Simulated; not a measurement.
# SnPbSe2: a trial structure relaxed

Where does this trial cell of SnPbSe2 go when cell and atoms are let free?

Program: an electronic-structure code. Level of theory: DFT PBE, scalar-relativistic, plane waves, PAW. These are calculated values, not measurements.

## Step 1: The structure to begin with

It takes space group P-3m1 (No. 164, trigonal). Conventional cell: a = 4.146 Å, b = 4.146 Å, c = 6.426 Å, α = 90.00°, β = 90.00°, γ = 120.00°. Around Sn (site symmetry -3m) lie 6 Se at 2.88 Å and 2 Pb at 3.21 Å. Pb (site symmetry -3m) is surrounded by 6 Se at 2.88 Å and 2 Sn at 3.21 Å. Se (site symmetry 3m) is surrounded by 3 Sn at 2.88 Å and 3 Pb at 2.88 Å.

As a file:

```cif
data_structure
_symmetry_space_group_name_H-M 'P-3m1'
_symmetry_Int_Tables_number 164
_cell_length_a 4.1460
_cell_length_b 4.1460
_cell_length_c 6.4264
_cell_angle_alpha 90.000
_cell_angle_beta 90.000
_cell_angle_gamma 120.000
_cell_volume 95.67
loop_
_atom_site_label
_atom_site_type_symbol
_atom_site_symmetry_multiplicity
_atom_site_Wyckoff_symbol
_atom_site_fract_x
_atom_site_fract_y
_atom_site_fract_z
_atom_site_occupancy
Sn1 Sn 1 b 0.00000 0.00000 0.50000 1
Pb1 Pb 1 a 0.00000 0.00000 0.00000 1
Se1 Se 2 d 0.33333 0.66667 0.25000 1
```

A structure generator made this guess: ordered mixture on the cation sites of nickel arsenide (P-3m1, No. 164). Its size is a rough estimate.

## Step 2: Probe: one point on a coarse mesh

input.yaml reads:

```yaml
crystal:
  lattice:
    - [4.14604317, 0.0, 0.0]
    - [-2.07302158, 3.59057871, 0.0]
    - [0.0, 0.0, 6.42636691]
  atoms:
    - { symbol: Sn, position: [0.0, 0.0, 0.5] }
    - { symbol: Pb, position: [0.0, 0.0, 0.0] }
    - { symbol: Se, position: [0.33333333, 0.66666667, 0.25] }
    - { symbol: Se, position: [0.66666667, 0.33333333, 0.75] }
basis:
  ecutwfc: 420
kpoints:
  mp_grid: { grid: [6, 6, 4] }
hamiltonian:
  xc: pbe
scf:
  occupations: { method: gaussian, width: 0.1 }
  lower_state_search: "off"
output:
  forces: true
  stress: true
  eigenvalues: true
```

Command:

```sh
$ dft run input.yaml --threads 1 --pin off --max-ram 2560MiB --backend cpu --events-out ev --progress --plain --runs-dir out
```

Output (excerpt; [...] marks lines left out):

```text
[...]
SCF converged after 6 iterations
Free energy (F): -28869.415073 eV
[...]
E sigma→0 (E₀):  -28869.412343 eV
Entropy (-TS):   -0.005459 eV (-1.365 meV/atom)
Fermi energy:    11.691027 eV
[...]
--- Forces (eV/Å), atoms counted from 1 ---
  atom   1  Sn     0.00000000     0.00000000     0.00000000
  atom   2  Pb    -0.00000000     0.00000000     0.00000000
  atom   3  Se    -0.00000000     0.00000000     0.54665865
  atom   4  Se     0.00000000     0.00000000    -0.54665865
[...]
--- Stress (GPa, compression-positive) ---
       13.936849      -0.000000       0.000000
       -0.000000      13.936849       0.000000
        0.000000       0.000000      20.275109
  P = ⅓ Tr σ = 16.0496 GPa (160.496 kbar)
--- Band table (eV; the first three rows and the last of 24) ---
[...]
```

It took 3.5 s on 1 thread of Arm Neoverse V2, shared host; peak memory 0.4 GiB.

Read-out: pressure 16.0 GPa, largest force 0.55 eV/Å, gap on this mesh none (metal). A cheap, loose relaxation comes first.

## Step 3: Coarse relaxation

input.yaml, as its differences from that of step 2:

```diff
@@ -23 +23,6 @@
   eigenvalues: true
+relax:
+  adjacent_minimum: "off"
+  f_tol: 0.04
+  max_steps: 70
+  cell: { stress_tol: 0.4 }
```

Command:

```sh
$ dft run input.yaml --threads 1 --pin off --max-ram 2560MiB --backend cpu --events-out ev --progress --plain --runs-dir out
```

Output:

```text
Warning: RAYON_NUM_THREADS=1 ignored (pool sized by the plan → 1); use --threads N
Engine: dft, aarch64-unknown-linux-gnu
Pseudopotentials: kind: paw
Pseudopotential: Sn, paw, valence charge 14, recommended cutoff 420 eV (normal), Sn.paw
Pseudopotential: Pb, paw, valence charge 14, recommended cutoff 420 eV (normal), Pb.paw
Pseudopotential: Se, paw, valence charge 16, recommended cutoff 420 eV (normal), Se.paw
Functional definition: PBE
  parameter kappa = 0.804
  parameter beta = 0.06672455060314922
  exchange = pbe_x(kappa = kappa, mu = beta*pi^2/3)
  correlation = pbe_c(beta = beta)
Crystal: 4 atoms, lattice volume = 95.667 Å³
Basis set: ecut = 420 eV, 1857 PW (Γ), exchange–correlation on 60×60×90 points (8 copies of the dense FFT grid, shifted against one another)
Bands: 36, of which v1, the nominal top of the filled ones, is band 30 counted from 1 (29 counted from 0)
Symmetry: 12 space group operations
Space group: P-3m1 (ITA 164), of the structure as read, at distance tolerance 4.6e-5 Å
k-points: 24 of 144
Non-local potential: Sn, projectors of the file, l = 0: 2, l = 1: 2, l = 2: 2, l = 3: 2
Non-local potential: Pb, projectors of the file, l = 0: 2, l = 1: 2, l = 2: 2, l = 3: 2
Non-local potential: Se, projectors of the file, l = 0: 2, l = 1: 2, l = 2: 3, l = 3: 1
PAW form: soft (Blöchl's): semilocal exchange-correlation on the pseudo side does not see the compensation charge
PAW one-centre angular grid: Sn, 590 points (default); XC on 64 Gauss nodes
PAW one-centre angular grid: Pb, 590 points (default); XC on 64 Gauss nodes
PAW one-centre angular grid: Se, 590 points (default); XC on 64 Gauss nodes
Initial density: superposition of atomic densities (neutral atoms: chi_scale 0, normalization atom), corrected by the library's trained network
Initial wavefunctions: pseudopotential atomic-orbital guess
Functional: x = pbe(κ = 0.804, μ = 0.2195149727645171), c = pbe(β = 0.06672455060314922)
SCF iter   1: F=—  HF=-28869.416629 eV  |F-HF|=—  |Δ(HF+E_count)|=         —  Δρ=1.38e-3  dr2=1.37e-3  ethr=1.77e-3  ⟨swp⟩=7.0  Hψ=3599  notcnv=0
preconditioner: auto → LDOS  [insulator: Δε(μ)=0.142 eV  Ē_g=16.128 eV  σ=0.100 eV  W_gap=0.65  n_scr=22 (ndim 8)  ℏωp=24.0 eV  f_vac=0.021  D(μ)=1.09/eV (n_scr^D=2)  ε∞_Penn≈3.2  β→1.0]
SCF iter   2: F=—  HF=-28869.415426 eV  |F-HF|=—  |Δ(HF+E_count)|=   1.20e-3  Δρ=8.91e-4  dr2=7.86e-4  ethr=2.29e-6  ⟨swp⟩=2.1  Hψ=1609  notcnv=0
SCF iter   3: F=—  HF=-28869.415075 eV  |F-HF|=—  |Δ(HF+E_count)|=   3.51e-4  Δρ=1.30e-4  dr2=2.81e-5  ethr=1.31e-6  ⟨swp⟩=2.0  Hψ=1307  notcnv=0
SCF iter   4: F=—  HF=-28869.415075 eV  |F-HF|=—  |Δ(HF+E_count)|=   4.14e-7  Δρ=6.44e-5  dr2=1.11e-5  ethr=4.69e-8  ⟨swp⟩=2.4  Hψ=1227  notcnv=0
SCF iter   5: F=—  HF=-28869.415072 eV  |F-HF|=—  |Δ(HF+E_count)|=   2.73e-6  Δρ=1.36e-5  dr2=1.82e-7  ethr=1.85e-8  ⟨swp⟩=2.0  Hψ=991  notcnv=0
SCF iter   6: F=-28869.415073 eV  HF=-28869.415073 eV  |F-HF|=2.88e-9  |Δ(HF+E_count)|=   1.33e-7  Δρ=2.09e-6  dr2=3.41e-9  ethr=1.67e-10  ⟨swp⟩=9.0  Hψ=3764  notcnv=0
SCF 1 converged in 6 iterations: F = -28869.415073 eV  dr2 = 3.41e-9
relax step   1: F+E_penalty+E_count = -28869.41507260 eV  Δ(F+E_penalty+E_count) = +0.000e0 eV  max|allowed force component| = 5.467e-1 eV/Å  Δτ_max = 0.0000 Å  P = +16.050 GPa  Ω = 95.667 Å³  (6 SCF iters, dr2 threshold 1.00e-7 eV, accepted)
Crystal: 4 atoms, lattice volume = 106.962 Å³
Basis set: ecut = 420 eV, 2093 PW (Γ), exchange–correlation on 60×60×90 points (8 copies of the dense FFT grid, shifted against one another)
Initial density: handed on by an earlier stage of this run
Initial wavefunctions: those handed on with the density
iter 1 solved again at ethr=5.62e-5 eV; its pass at ethr=3.10e-3 eV (dr2=3.37e-2 eV) is discarded
SCF iter   1: F=—  HF=-28870.234994 eV  |F-HF|=—  |Δ(HF+E_count)|=         —  Δρ=3.54e-3  dr2=3.31e-2  ethr=5.62e-5  ⟨swp⟩=1.7  Hψ=5312  notcnv=0
preconditioner: auto → LDOS  [insulator: Δε(μ)=0.171 eV  Ē_g=15.684 eV  σ=0.100 eV  W_gap=0.52  n_scr=22 (ndim 8)  ℏωp=22.7 eV  f_vac=0.045  D(μ)=0.72/eV (n_scr^D=2)  ε∞_Penn≈3.1  β→1.0]
SCF iter   2: F=—  HF=-28870.233141 eV  |F-HF|=—  |Δ(HF+E_count)|=   1.85e-3  Δρ=2.69e-3  dr2=2.64e-2  ethr=5.52e-5  ⟨swp⟩=3.9  Hψ=1989  notcnv=0
SCF iter   3: F=—  HF=-28870.226838 eV  |F-HF|=—  |Δ(HF+E_count)|=   6.30e-3  Δρ=5.30e-4  dr2=1.31e-3  ethr=4.39e-5  ⟨swp⟩=2.0  Hψ=1177  notcnv=0  defer=4
SCF iter   4: F=—  HF=-28870.226609 eV  |F-HF|=—  |Δ(HF+E_count)|=   2.29e-4  Δρ=1.35e-4  dr2=3.19e-5  ethr=2.18e-6  ⟨swp⟩=2.9  Hψ=1698  notcnv=0  defer=4
SCF iter   5: F=—  HF=-28870.226635 eV  |F-HF|=—  |Δ(HF+E_count)|=   2.63e-5  Δρ=3.78e-5  dr2=1.37e-6  ethr=5.31e-8  ⟨swp⟩=2.0  Hψ=1339  notcnv=0  defer=4
SCF iter   6: F=-28870.226636 eV  HF=-28870.226636 eV  |F-HF|=8.26e-8  |Δ(HF+E_count)|=   7.45e-7  Δρ=9.49e-6  dr2=1.34e-7  ethr=6.67e-10  ⟨swp⟩=8.3  Hψ=4308  notcnv=0
SCF 2 converged in 6 iterations: F = -28870.226636 eV  dr2 = 1.34e-7
relax step   2: F+E_penalty+E_count = -28870.22663614 eV  Δ(F+E_penalty+E_count) = -8.116e-1 eV  max|allowed force component| = 3.954e-2 eV/Å  Δτ_max = 0.0459 Å  P = +6.142 GPa  Ω = 106.962 Å³  energy of the carried Pulay correction = -1.898e-3 eV  (6 SCF iters, dr2 threshold 4.00e-7 eV, accepted)
Crystal: 4 atoms, lattice volume = 113.649 Å³
Basis set: ecut = 420 eV, 2237 PW (Γ), exchange–correlation on 60×60×90 points (8 copies of the dense FFT grid, shifted against one another)
iter 1 solved again at ethr=1.97e-5 eV; its pass at ethr=3.10e-3 eV (dr2=1.18e-2 eV) is discarded
SCF iter   1: F=—  HF=-28870.471584 eV  |F-HF|=—  |Δ(HF+E_count)|=         —  Δρ=1.84e-3  dr2=1.14e-2  ethr=1.97e-5  ⟨swp⟩=2.0  Hψ=5555  notcnv=0
preconditioner: auto → Resta (q_TF=auto, 2.453 Å⁻¹)  ε∞=3.0  [insulator: Δε(μ)=0.298 eV  Ē_g=15.475 eV  σ=0.100 eV  W_gap=0.74  n_scr=34 (ndim 8)  ℏωp=22.0 eV  f_vac=0.046  D(μ)=0.30/eV (n_scr^D=0)  ε∞_Penn≈3.0]
SCF iter   2: F=—  HF=-28870.468927 eV  |F-HF|=—  |Δ(HF+E_count)|=   2.66e-3  Δρ=7.90e-4  dr2=1.31e-3  ethr=1.91e-5  ⟨swp⟩=2.0  Hψ=970  notcnv=0
SCF iter   3: F=—  HF=-28870.468717 eV  |F-HF|=—  |Δ(HF+E_count)|=   2.11e-4  Δρ=3.35e-4  dr2=2.03e-4  ethr=2.18e-6  ⟨swp⟩=2.4  Hψ=1298  notcnv=0
SCF iter   4: F=—  HF=-28870.468694 eV  |F-HF|=—  |Δ(HF+E_count)|=   2.30e-5  Δρ=7.99e-5  dr2=1.42e-5  ethr=3.38e-7  ⟨swp⟩=2.3  Hψ=1530  notcnv=0
SCF iter   5: F=—  HF=-28870.468697 eV  |F-HF|=—  |Δ(HF+E_count)|=   3.71e-6  Δρ=3.70e-5  dr2=1.89e-6  ethr=2.37e-8  ⟨swp⟩=2.0  Hψ=1584  notcnv=0
SCF iter   6: F=—  HF=-28870.468699 eV  |F-HF|=—  |Δ(HF+E_count)|=   2.03e-6  Δρ=1.37e-5  dr2=4.71e-7  ethr=6.67e-10  ⟨swp⟩=7.3  Hψ=4282  notcnv=0
SCF iter   7: F=-28870.468700 eV  HF=-28870.468700 eV  |F-HF|=5.55e-8  |Δ(HF+E_count)|=   2.55e-7  Δρ=4.27e-6  dr2=2.07e-8  ethr=6.67e-10  ⟨swp⟩=6.0  Hψ=3882  notcnv=0
SCF 3 converged in 7 iterations: F = -28870.468700 eV  dr2 = 2.07e-8
relax step   3: F+E_penalty+E_count = -28870.46869966 eV  Δ(F+E_penalty+E_count) = -2.421e-1 eV  max|allowed force component| = 3.349e-2 eV/Å  Δτ_max = 0.0046 Å  P = +2.229 GPa  Ω = 113.649 Å³  energy of the carried Pulay correction = -2.926e-3 eV  (7 SCF iters, dr2 threshold 4.00e-7 eV, accepted)
Crystal: 4 atoms, lattice volume = 117.306 Å³
Basis set: ecut = 420 eV, 2311 PW (Γ), exchange–correlation on 60×60×90 points (8 copies of the dense FFT grid, shifted against one another)
iter 1 solved again at ethr=6.07e-6 eV; its pass at ethr=3.10e-3 eV (dr2=3.64e-3 eV) is discarded
SCF iter   1: F=—  HF=-28870.549479 eV  |F-HF|=—  |Δ(HF+E_count)|=         —  Δρ=1.17e-3  dr2=3.57e-3  ethr=6.07e-6  ⟨swp⟩=3.2  Hψ=5831  notcnv=0
preconditioner: auto → Resta (q_TF=auto, 2.440 Å⁻¹)  ε∞=3.0  [insulator: Δε(μ)=0.352 eV  Ē_g=15.348 eV  σ=0.100 eV  W_gap=0.67  n_scr=34 (ndim 8)  ℏωp=21.7 eV  f_vac=0.045  D(μ)=0.22/eV (n_scr^D=0)  ε∞_Penn≈3.0]
SCF iter   2: F=—  HF=-28870.548846 eV  |F-HF|=—  |Δ(HF+E_count)|=   6.33e-4  Δρ=6.38e-4  dr2=7.84e-4  ethr=5.95e-6  ⟨swp⟩=2.0  Hψ=933  notcnv=0
SCF iter   3: F=—  HF=-28870.548823 eV  |F-HF|=—  |Δ(HF+E_count)|=   2.28e-5  Δρ=2.24e-4  dr2=1.05e-4  ethr=1.31e-6  ⟨swp⟩=2.2  Hψ=1178  notcnv=0
SCF iter   4: F=—  HF=-28870.548761 eV  |F-HF|=—  |Δ(HF+E_count)|=   6.23e-5  Δρ=6.26e-5  dr2=8.07e-6  ethr=1.74e-7  ⟨swp⟩=2.1  Hψ=1584  notcnv=0
SCF iter   5: F=—  HF=-28870.548763 eV  |F-HF|=—  |Δ(HF+E_count)|=   2.07e-6  Δρ=2.87e-5  dr2=9.86e-7  ethr=1.34e-8  ⟨swp⟩=2.0  Hψ=1584  notcnv=0
SCF iter   6: F=-28870.548764 eV  HF=-28870.548764 eV  |F-HF|=1.78e-7  |Δ(HF+E_count)|=   1.28e-6  Δρ=1.03e-5  dr2=2.91e-7  ethr=6.67e-10  ⟨swp⟩=7.0  Hψ=4555  notcnv=0
SCF 4 converged in 6 iterations: F = -28870.548764 eV  dr2 = 2.91e-7
relax step   4: F+E_penalty+E_count = -28870.54876379 eV  Δ(F+E_penalty+E_count) = -8.006e-2 eV  max|allowed force component| = 1.757e-2 eV/Å  Δτ_max = 0.0012 Å  P = +0.219 GPa  Ω = 117.306 Å³  energy of the carried Pulay correction = -3.461e-3 eV  (6 SCF iters, dr2 threshold 4.00e-7 eV, accepted)
Crystal: 4 atoms, lattice volume = 117.566 Å³
iter 1 solved again at ethr=4.16e-7 eV; its pass at ethr=3.10e-3 eV (dr2=2.50e-4 eV) is discarded
SCF iter   1: F=—  HF=-28870.554347 eV  |F-HF|=—  |Δ(HF+E_count)|=         —  Δρ=3.79e-4  dr2=2.51e-4  ethr=4.16e-7  ⟨swp⟩=3.0  Hψ=5736  notcnv=0
preconditioner: auto → Resta (q_TF=auto, 2.439 Å⁻¹)  ε∞=3.0  [insulator: Δε(μ)=0.316 eV  Ē_g=15.338 eV  σ=0.100 eV  W_gap=0.67  n_scr=34 (ndim 8)  ℏωp=21.7 eV  f_vac=0.041  D(μ)=0.22/eV (n_scr^D=0)  ε∞_Penn≈3.0]
SCF iter   2: F=—  HF=-28870.554275 eV  |F-HF|=—  |Δ(HF+E_count)|=   7.20e-5  Δρ=2.31e-4  dr2=9.45e-5  ethr=4.16e-7  ⟨swp⟩=1.0  Hψ=865  notcnv=0
SCF iter   3: F=—  HF=-28870.554285 eV  |F-HF|=—  |Δ(HF+E_count)|=   1.02e-5  Δρ=5.33e-5  dr2=6.58e-6  ethr=1.58e-7  ⟨swp⟩=2.0  Hψ=1583  notcnv=0
SCF iter   4: F=—  HF=-28870.554284 eV  |F-HF|=—  |Δ(HF+E_count)|=   3.32e-7  Δρ=2.68e-5  dr2=7.60e-7  ethr=1.10e-8  ⟨swp⟩=2.0  Hψ=1584  notcnv=0
SCF iter   5: F=-28870.554285 eV  HF=-28870.554285 eV  |F-HF|=6.10e-8  |Δ(HF+E_count)|=   5.51e-7  Δρ=7.80e-6  dr2=9.29e-8  ethr=6.67e-10  ⟨swp⟩=7.0  Hψ=4278  notcnv=0
SCF 5 converged in 5 iterations: F = -28870.554285 eV  dr2 = 9.29e-8
relax step   5: F+E_penalty+E_count = -28870.55428509 eV  Δ(F+E_penalty+E_count) = -5.521e-3 eV  max|allowed force component| = 5.633e-3 eV/Å  Δτ_max = 0.0023 Å  P = -0.094 GPa  Ω = 117.566 Å³  energy of the carried Pulay correction = -3.499e-3 eV  (5 SCF iters, dr2 threshold 4.00e-7 eV, accepted)
Basis set: ecut = 420 eV, 2311 PW (Γ), exchange–correlation on 60×60×108 points (8 copies of the dense FFT grid, shifted against one another)
Initial wavefunctions: pseudopotential atomic-orbital guess (no wavefunctions were taken with the density)
iter 1 solved again at ethr=1.95e-7 eV; its pass at ethr=3.10e-3 eV (dr2=1.17e-4 eV) is discarded
SCF iter   1: F=—  HF=-28870.547132 eV  |F-HF|=—  |Δ(HF+E_count)|=         —  Δρ=1.12e-3  dr2=4.52e-5  ethr=1.95e-7  ⟨swp⟩=3.5  Hψ=5783  notcnv=0
preconditioner: auto → Resta (q_TF=auto, 2.439 Å⁻¹)  ε∞=3.0  [insulator: Δε(μ)=0.315 eV  Ē_g=15.340 eV  σ=0.100 eV  W_gap=0.67  n_scr=34 (ndim 8)  ℏωp=21.7 eV  f_vac=0.040  D(μ)=0.22/eV (n_scr^D=0)  ε∞_Penn≈3.0]
SCF iter   2: F=—  HF=-28870.558422 eV  |F-HF|=—  |Δ(HF+E_count)|=   1.13e-2  Δρ=5.65e-4  dr2=1.34e-5  ethr=7.53e-8  ⟨swp⟩=2.0  Hψ=1584  notcnv=0
SCF iter   3: F=—  HF=-28870.561924 eV  |F-HF|=—  |Δ(HF+E_count)|=   3.50e-3  Δρ=1.59e-4  dr2=1.17e-6  ethr=2.24e-8  ⟨swp⟩=2.0  Hψ=1100  notcnv=0
SCF iter   4: F=—  HF=-28870.562216 eV  |F-HF|=—  |Δ(HF+E_count)|=   2.91e-4  Δρ=1.04e-5  dr2=8.89e-8  ethr=1.95e-9  ⟨swp⟩=2.0  Hψ=1584  notcnv=0
SCF iter   5: F=—  HF=-28870.562216 eV  |F-HF|=—  |Δ(HF+E_count)|=   5.30e-7  Δρ=3.15e-6  dr2=1.94e-8  ethr=1.48e-10  ⟨swp⟩=2.0  Hψ=1068  notcnv=0
SCF iter   6: F=—  HF=-28870.562216 eV  |F-HF|=—  |Δ(HF+E_count)|=   3.66e-8  Δρ=1.52e-6  dr2=5.65e-9  ethr=3.23e-11  ⟨swp⟩=2.1  Hψ=1066  notcnv=0
SCF iter   7: F=-28870.562216 eV  HF=-28870.562216 eV  |F-HF|=1.82e-11  |Δ(HF+E_count)|=   6.38e-9  Δρ=2.25e-7  dr2=1.38e-10  ethr=4.27e-12  ⟨swp⟩=4.5  Hψ=2697  notcnv=0
SCF 6 converged in 7 iterations: F = -28870.562216 eV  dr2 = 1.38e-10
relax step   6: F+E_penalty+E_count = -28870.56221612 eV  Δ(F+E_penalty+E_count) = -7.931e-3 eV  max|allowed force component| = 6.801e-3 eV/Å  Δτ_max = 0.0000 Å  P = +0.018 GPa  Ω = 117.566 Å³  stress off target by 2.05e-1 GPa  SCF on the basis re-selected at this cell (its energy is not comparable with the rows above)  (7 SCF iters)
basis re-selected at this cell: Δ(F+E_penalty+E_count) = -7.931e-3 eV, ΔP = +0.112 GPa vs the last step (what re-selecting the basis moved, of the pressure what is left beyond the Pulay correction that the steps carried, after the strain that the cell walked since its last selection, with what the two solves' SCF thresholds leave and, on support functions, any second-order correction that the steps lacked; it is no measure of the basis error at this ecutwfc). The dense FFT grid was sized anew with the basis: this SCF ran on 30×30×54 points, the steps before it on 30×30×45, so part of this shift can come from that change (see relax.cell in the input reference). This SCF's stress stands 2.05e-1 GPa from its target on what of the cell is left free (relax.cell.stress_tol is 4.00e-1 GPa) and its largest allowed force component is 6.80e-3 eV/Å (relax.f_tol is 4.00e-2 eV/Å): within both
SCF converged after 7 iterations
Free energy (F): -28870.562216 eV
Harris-Foulkes:  -28870.562216 eV  (|F-HF|=1.82e-11)
Internal energy: -28870.561109 eV  (E = F + TS)
E sigma→0 (E₀):  -28870.561663 eV
Entropy (-TS):   -0.001107 eV (-0.277 meV/atom)
Fermi energy:    8.526814 eV
--- Per-component energies (eV) ---
  E_band       = -939.064612
  E_kinetic    = 707.366332
  E_local      = -7050.110028  (includes V_loc(G=0)·N_el)
  E_nonlocal   = -874.610739
  E_hartree    = 3472.607603
  E_xc         = -812.540238
  E_vxc        = -425.106476  (∫ρ·V_xc dr)
  E_paw        = -18358.220760  (= ΣΔE_a)
  E_vpaw       = -241.817714  (= ΣTr[D̂ρ^β])
  E_aug_tail   = -0.001060  (compensation charges beyond the density's cutoff)
  E_ewald      = -5955.052219
  E_smearing   = -0.001107  (= −TS)
  E_closure    = 0.000000  (closes the sum)
  Σ components = -28870.562216   (vs F -28870.562216, Δ=0.00e0)
--- Forces (eV/Å), atoms counted from 1 ---
  atom   1  Sn     0.00000000     0.00000000     0.00000000
  atom   2  Pb    -0.00000000    -0.00000000     0.00000000
  atom   3  Se    -0.00000000    -0.00000000     0.00680090
  atom   4  Se     0.00000000     0.00000000    -0.00680090
  max |Σ_I F_I| component: 4.63e-18 eV/Å
--- Stress (GPa, compression-positive) ---
       -0.075032       0.000000      -0.000000
        0.000000      -0.075032      -0.000000
       -0.000000      -0.000000       0.204733
  P = ⅓ Tr σ = 0.0182 GPa (0.182 kbar)
--- Band table (eV; the first three rows and the last of 24) ---
  k-point 0: bands = ["-38.9823", "-38.9822", "-38.9772", "-38.9772", "-38.9772", "-38.9772", "-38.9576", "-38.9576", "-38.9576", "-38.9576", "-13.1731", "-13.1731", "-13.1707", "-13.1593", "-13.1593", "-8.6776", "-8.6776", "-8.6658", "-8.6401", "-8.6401", "-5.0698", "-4.2467", "-0.1913", "2.4395", "6.1091", "6.5763", "6.5763", "6.9665", "6.9665", "8.3726", "9.0336", "11.1588", "11.1588", "11.4431", "11.4431", "13.5154"]
  k-point 1: bands = ["-38.9823", "-38.9822", "-38.9772", "-38.9772", "-38.9772", "-38.9772", "-38.9576", "-38.9576", "-38.9576", "-38.9576", "-13.1731", "-13.1731", "-13.1705", "-13.1593", "-13.1593", "-8.6776", "-8.6776", "-8.6658", "-8.6401", "-8.6401", "-4.9744", "-4.4008", "0.0754", "2.1103", "6.3979", "6.6350", "6.6350", "6.9126", "6.9126", "7.7797", "9.7462", "11.1098", "11.1098", "11.3557", "11.3557", "12.2617"]
  k-point 2: bands = ["-38.9822", "-38.9822", "-38.9772", "-38.9772", "-38.9772", "-38.9772", "-38.9576", "-38.9576", "-38.9576", "-38.9576", "-13.1730", "-13.1730", "-13.1704", "-13.1592", "-13.1592", "-8.6776", "-8.6776", "-8.6658", "-8.6402", "-8.6402", "-4.7380", "-4.6923", "0.4367", "1.6958", "6.7624", "6.7624", "6.7899", "6.7899", "6.9750", "7.0941", "10.6433", "11.0630", "11.0630", "11.1776", "11.2761", "11.2761"]
  k-point 23: bands = ["-38.9822", "-38.9822", "-38.9772", "-38.9772", "-38.9772", "-38.9772", "-38.9576", "-38.9576", "-38.9576", "-38.9576", "-13.1700", "-13.1700", "-13.1632", "-13.1632", "-13.1624", "-8.6844", "-8.6844", "-8.6487", "-8.6487", "-8.6409", "-3.9217", "-3.9217", "0.0604", "1.2551", "4.0856", "4.0856", "6.1939", "6.4684", "6.4684", "6.8497", "8.8109", "8.8109", "11.9549", "11.9724", "13.6227", "13.6227"]
--- Relaxed structure (5 steps of the walk, 5 accepted, 1 SCFs on fresh bases) ---
  F+E_penalty+E_count = -28870.56221612 eV   max|allowed force component| = 6.801e-3 eV/Å   (the final SCF, on the basis selected at the relaxed cell)
  cell:  # Å, volume = 117.5663 Å³
    - [4.258054279955075, -2.9647411792900426e-9, 1.473889397544901e-17]
    - [-2.1290271374099965, 3.6875831786165216, 1.4738894010998324e-17]
    - [2.2845285678349078e-17, 3.9569195508326256e-17, 7.487381930108388]
  atoms:
    - { symbol: Sn, position: [7.703719777548943e-34, -7.703719777548943e-34, 0.49999999999999994] }
    - { symbol: Pb, position: [-4.287871597243652e-34, -9.316883073435766e-35, -2.5306729004184055e-19] }
    - { symbol: Se, position: [0.33333333333333337, 0.6666666666666666, 0.2569576165594959] }
    - { symbol: Se, position: [0.6666666666666667, 0.3333333333333333, 0.7430423834405041] }
```

Wall time 28 s (1 thread of Arm Neoverse V2, shared host); peak memory 0.43 GiB.

Step by step:

| step | E - E(step 1) (eV/cell) | largest force component (eV/Å) | pressure (GPa) | volume (Å³) |
| --- | --- | --- | --- | --- |
| 1 | 0.0000 | 0.5467 | 16.05 | 95.67 |
| 2 | -0.8116 | 0.0395 | 6.14 | 106.96 |
| 3 | -1.0536 | 0.0335 | 2.23 | 113.65 |
| 4 | -1.1337 | 0.0176 | 0.22 | 117.31 |
| 5 | -1.1392 | 0.0056 | -0.09 | 117.57 |
| 6 | -1.1471 | 0.0068 | 0.02 | 117.57 |

Step 1 is the start. Step 6 repeats the geometry before it on a plane-wave basis chosen anew for that cell, so its energy need not be comparable with the rows above.

|  | before | after | change |
| --- | --- | --- | --- |
| a (Å) | 4.146 | 4.258 | +2.7 % |
| b (Å) | 4.146 | 4.258 | +2.7 % |
| c (Å) | 6.426 | 7.487 | +16.5 % |
| volume (Å³/atom) | 23.92 | 29.39 | +22.9 % |
| shortest distance (Å) | 2.883 | 3.059 | +6.1 % |
| space group (0.01 Å) | P-3m1 | P-3m1 | same |

Forces and stress were held to the start's 12 operations: a distortion of lower symmetry was not tested.

[end of part 1 of 2]
